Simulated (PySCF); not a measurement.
# C5H10F2S: a tour of settings, part 2 of 2

PySCF 2.14.0. Atoms count from 0. The steps go on from the part before.

### 5 Nuclear shieldings: PW91/pcSseg-1

What the job is given:

```
{"job": {"kind": "nmr", "xc": "PW91", "basis": "pcSseg-1", "pop": false}, "charge": 0, "multiplicity": 1}
C      2.549735     0.667659    -0.014736
C      2.109658    -0.442245    -0.949831
S      0.402980    -0.217226    -1.557194
C     -0.523354    -0.819021    -0.094269
C     -2.016250    -0.612694    -0.290448
C     -2.374353     0.864570    -0.253414
F     -2.173349     1.374478     0.989280
F     -3.689343     1.046990    -0.523147
H      1.942044     0.689142     0.887069
H      2.464449     1.631508    -0.510321
H      3.587190     0.515341     0.275133
H      2.157331    -1.420920    -0.471893
H      2.723445    -0.455552    -1.849917
H     -0.299557    -1.879958     0.020866
H     -0.174589    -0.271671     0.781567
H     -2.568863    -1.120394     0.503685
H     -2.333292    -1.013690    -1.254484
H     -1.792641     1.470002    -0.964364
```

With the program's defaults for keys left out, this is: GIAO PW91/pcSseg-1 NMR shielding, non-relativistic, gas phase.

Standard output:

```text
coarse grid: 15432 points
cycle   1  E = -794.0161616509  dE =  6.267e-01  |g| = 8.073e-01  |ddm| = 3.690e+00
cycle   2  E = -793.8004340267  dE =  2.157e-01  |g| = 1.382e+00  |ddm| = 1.557e+00
cycle   3  E = -794.1388202529  dE = -3.384e-01  |g| = 1.386e-01  |ddm| = 9.695e-01
cycle   4  E = -794.1427059074  dE = -3.886e-03  |g| = 5.168e-02  |ddm| = 1.853e-01
cycle   5  E = -794.1432590389  dE = -5.531e-04  |g| = 1.260e-02  |ddm| = 4.962e-02
cycle   6  E = -794.1432920482  dE = -3.301e-05  |g| = 5.591e-03  |ddm| = 2.098e-02
cycle   7  E = -794.1432995808  dE = -7.533e-06  |g| = 1.383e-03  |ddm| = 6.512e-03
final grid: 144720 points
cycle   8  E = -794.2300413912  dE = -5.834e-05  |g| = 1.475e-02  |ddm| = 3.668e-02
cycle   9  E = -794.2299397150  dE =  1.017e-04  |g| = 2.641e-02  |ddm| = 2.977e-02
cycle  10  E = -794.2300895966  dE = -1.499e-04  |g| = 1.858e-03  |ddm| = 2.025e-02
cycle  11  E = -794.2300902773  dE = -6.807e-07  |g| = 4.081e-04  |ddm| = 2.213e-03
cycle  12  E = -794.2300903074  dE = -3.008e-08  |g| = 1.266e-04  |ddm| = 3.940e-04
cycle  13  E = -794.2300903108  dE = -3.384e-09  |g| = 4.108e-05  |ddm| = 1.620e-04
cycle  14  E = -794.2300903111  dE = -3.247e-10  |g| = 1.531e-05  |ddm| = 5.096e-05
converged SCF energy = -794.2300903111

GIAO shielding tensors (ppm)
atom      isotropic    diamagn.    paramagn.     s11        s22        s33       span
  0 C      163.635     247.417     -83.783    140.305    168.885    181.713     41.408
  1 C      144.131     251.273    -107.141    129.393    138.129    164.872     35.479
  2 S      468.487    1059.166    -590.679    343.758    382.964    678.740    334.982
  3 C      146.088     253.724    -107.636    117.444    155.370    165.451     48.007
  4 C      142.847     249.929    -107.082    131.707    139.859    156.974     25.267
  5 C       54.607     244.241    -189.634     30.498     57.178     76.145     45.647
  6 F      297.347     475.476    -178.129    213.540    315.791    362.710    149.169
  7 F      292.610     465.978    -173.367    184.299    316.273    377.258    192.959
  8 H       30.179      31.716      -1.537     25.450     30.740     34.347      8.897
  9 H       30.541      29.992       0.549     26.796     28.871     35.956      9.159
 10 H       30.314      27.749       2.565     25.345     27.441     38.156     12.811
 11 H       29.145      31.709      -2.565     23.964     28.691     34.780     10.815
 12 H       29.014      29.892      -0.878     22.856     28.068     36.117     13.261
 13 H       28.893      32.543      -3.650     23.246     28.208     35.223     11.977
 14 H       28.650      34.342      -5.692     23.700     29.589     32.660      8.960
 15 H       29.424      29.015       0.408     25.446     28.100     34.724      9.278
 16 H       29.666      29.846      -0.180     25.406     29.612     33.981      8.574
 17 H       24.846      29.620      -4.774     21.289     25.600     27.649      6.360
```

Run time: 1.7 min. Hardware: 1 thread, shared host.

This run: δ C5 126.9, C4 38.6, C1 37.3, C3 35.4, H17 6.81, H13 2.88 ppm (means over like atoms).

### 6 Shielding tensors: B3LYP/def2-SVP

Same as in step 5 but for these lines:

```diff
@@ -1,2 +1,2 @@
-{"job": {"kind": "nmr", "xc": "PW91", "basis": "pcSseg-1", "pop": false}, "charge": 0, "multiplicity": 1}
+{"job": {"kind": "nmr", "xc": "B3LYP", "basis": "def2-SVP", "pop": true}, "charge": 0, "multiplicity": 1}
 C      2.549735     0.667659    -0.014736
```

Level: GIAO B3LYP/def2-SVP NMR shielding, non-relativistic, gas phase.

Standard output:

```text
coarse grid: 15432 points
cycle   1  E = -793.8190297833  dE =  7.015e-01  |g| = 7.536e-01  |ddm| = 4.208e+00
cycle   2  E = -793.7262691881  dE =  9.276e-02  |g| = 1.081e+00  |ddm| = 1.628e+00
cycle   3  E = -793.9242344075  dE = -1.980e-01  |g| = 8.220e-02  |ddm| = 9.382e-01
cycle   4  E = -793.9255847820  dE = -1.350e-03  |g| = 3.330e-02  |ddm| = 1.311e-01
cycle   5  E = -793.9258453131  dE = -2.605e-04  |g| = 7.176e-03  |ddm| = 3.845e-02
cycle   6  E = -793.9258571904  dE = -1.188e-05  |g| = 2.786e-03  |ddm| = 1.289e-02
cycle   7  E = -793.9258592419  dE = -2.051e-06  |g| = 5.228e-04  |ddm| = 3.550e-03
final grid: 144720 points
cycle   8  E = -794.0254641412  dE = -4.758e-05  |g| = 7.763e-03  |ddm| = 2.813e-02
cycle   9  E = -794.0254527188  dE =  1.142e-05  |g| = 1.093e-02  |ddm| = 1.540e-02
cycle  10  E = -794.0254770376  dE = -2.432e-05  |g| = 6.380e-04  |ddm| = 9.358e-03
cycle  11  E = -794.0254771209  dE = -8.332e-08  |g| = 1.934e-04  |ddm| = 9.970e-04
cycle  12  E = -794.0254771286  dE = -7.699e-09  |g| = 5.652e-05  |ddm| = 2.116e-04
cycle  13  E = -794.0254771294  dE = -7.628e-10  |g| = 1.832e-05  |ddm| = 9.507e-05
converged SCF energy = -794.0254771294

GIAO shielding tensors (ppm)
atom      isotropic    diamagn.    paramagn.     s11        s22        s33       span
  0 C      175.941     244.622     -68.681    155.620    180.809    191.393     35.774
  1 C      158.854     247.478     -88.624    145.844    151.802    178.917     33.072
  2 S      552.264    1058.346    -506.082    434.946    473.805    748.040    313.094
  3 C      159.915     251.514     -91.599    133.162    168.849    177.733     44.571
  4 C      157.593     249.827     -92.234    146.709    156.111    169.959     23.251
  5 C       75.725     246.423    -170.698     53.022     78.614     95.539     42.517
  6 F      332.859     474.575    -141.717    251.904    348.676    397.996    146.092
  7 F      327.489     459.528    -132.039    226.780    348.724    406.962    180.182
  8 H       30.533      33.098      -2.565     25.711     31.171     34.718      9.007
  9 H       30.827      30.472       0.355     27.016     29.201     36.264      9.249
 10 H       30.710      27.330       3.380     25.843     27.797     38.490     12.648
 11 H       29.591      32.013      -2.422     24.360     28.970     35.444     11.084
 12 H       29.520      29.463       0.057     23.354     28.422     36.786     13.432
 13 H       29.470      33.249      -3.779     23.815     28.744     35.851     12.036
 14 H       29.194      36.473      -7.279     24.187     30.145     33.251      9.063
 15 H       29.912      29.308       0.604     25.901     28.557     35.279      9.378
 16 H       30.152      30.139       0.012     25.907     29.988     34.560      8.652
 17 H       25.593      32.076      -6.484     21.866     26.541     28.371      6.505
```

Run time: 61 s. Hardware: 1 thread, shared host.

In short: δ C5 116.3, C4 34.5, C1 33.2, C3 32.1, H17 6.28, H13 2.54 ppm (means over like atoms).

### 7 Comparing the runs: NMR shifts

Shifts (ppm) of some atoms, chosen among heavy atoms and hydrogens apart, means over like atoms, with basis size and wall time:

```csv
run,C5,C4,C1,C3,H17,H13,F6,functions,time
PBE0/def2-SVPD,114.7,33.8,33.0,30.8,6.65,2.92,-130.0,253,2.2 min
PW91/pcSseg-1,126.9,38.6,37.3,35.4,6.81,2.88,-157.5,193,1.7 min
B3LYP/def2-SVP,116.3,34.5,33.2,32.1,6.28,2.54,-123.5,166,61 s
```

### 8 Results

This closing draws on all 2 parts.

```
                                                                  quantity                              value
                                          lowest singlet (CAM-B3LYP/3-21G)        6.22 eV (199 nm), f = 0.000
                                  brightest single state of those computed        state 2, 7.74 eV, f = 0.006
                         largest coupling of the table (PBE0/ANO-RCC-VDZP)            2J(F,F) F6–F7, 469.1 Hz
                                   13C shifts against TMS (PBE0/def2-SVPD)  114.7, 33.8, 33.0, 30.8, 15.4 ppm
   1H shifts against TMS (PBE0/def2-SVPD, means over atoms taken as alike)   6.65, 2.92, 2.51, 2.13, 1.36 ppm
19F shifts against CFCl3 (PBE0/def2-SVPD, means over atoms taken as alike)                         -130.0 ppm
                                          shieldings of S (PBE0/def2-SVPD)                       S2 563.0 ppm
                                                  range of the shift of F6               -157.5 to -123.5 ppm
```

In words: Single values in the summary come from the first run of each kind that ended normally (CAM-B3LYP/3-21G; PBE0/ANO-RCC-VDZP; PBE0/def2-SVPD), which need not be the best level. The lowest singlet, at 6.22 eV, is HOMO→LUMO 0.98 and is dark; of the 3 states computed, the strongest absorption comes from state 2 at 7.74 eV. The basis of CAM-B3LYP/3-21G has no diffuse functions, so Rydberg states are missing and the high states are unreliable. In the run at PBE0/ANO-RCC-VDZP, the largest coupling of the table is F6–F7, 469.1 Hz, of which the Fermi-contact term gives 286.4 Hz. Couplings across rotatable bonds belong to this one conformer; where others are populated, the observed values are averages, and the simulated multiplets take (2 J gauche + J anti)/3 across rotating chain bonds. Density functionals describe couplings to fluorine poorly, F–F couplings above all, so those rows are rough. At PBE0/def2-SVPD: The largest span, 317 ppm, is at S2, where the paramagnetic term is -498 ppm. Among the atoms with a shift in every run: Across the 3 runs the shift of F6 (with its like atoms) moves most, between -157.5 (PW91/pcSseg-1) and -123.5 ppm (B3LYP/def2-SVP). Couplings from bases without tight functions are rough.
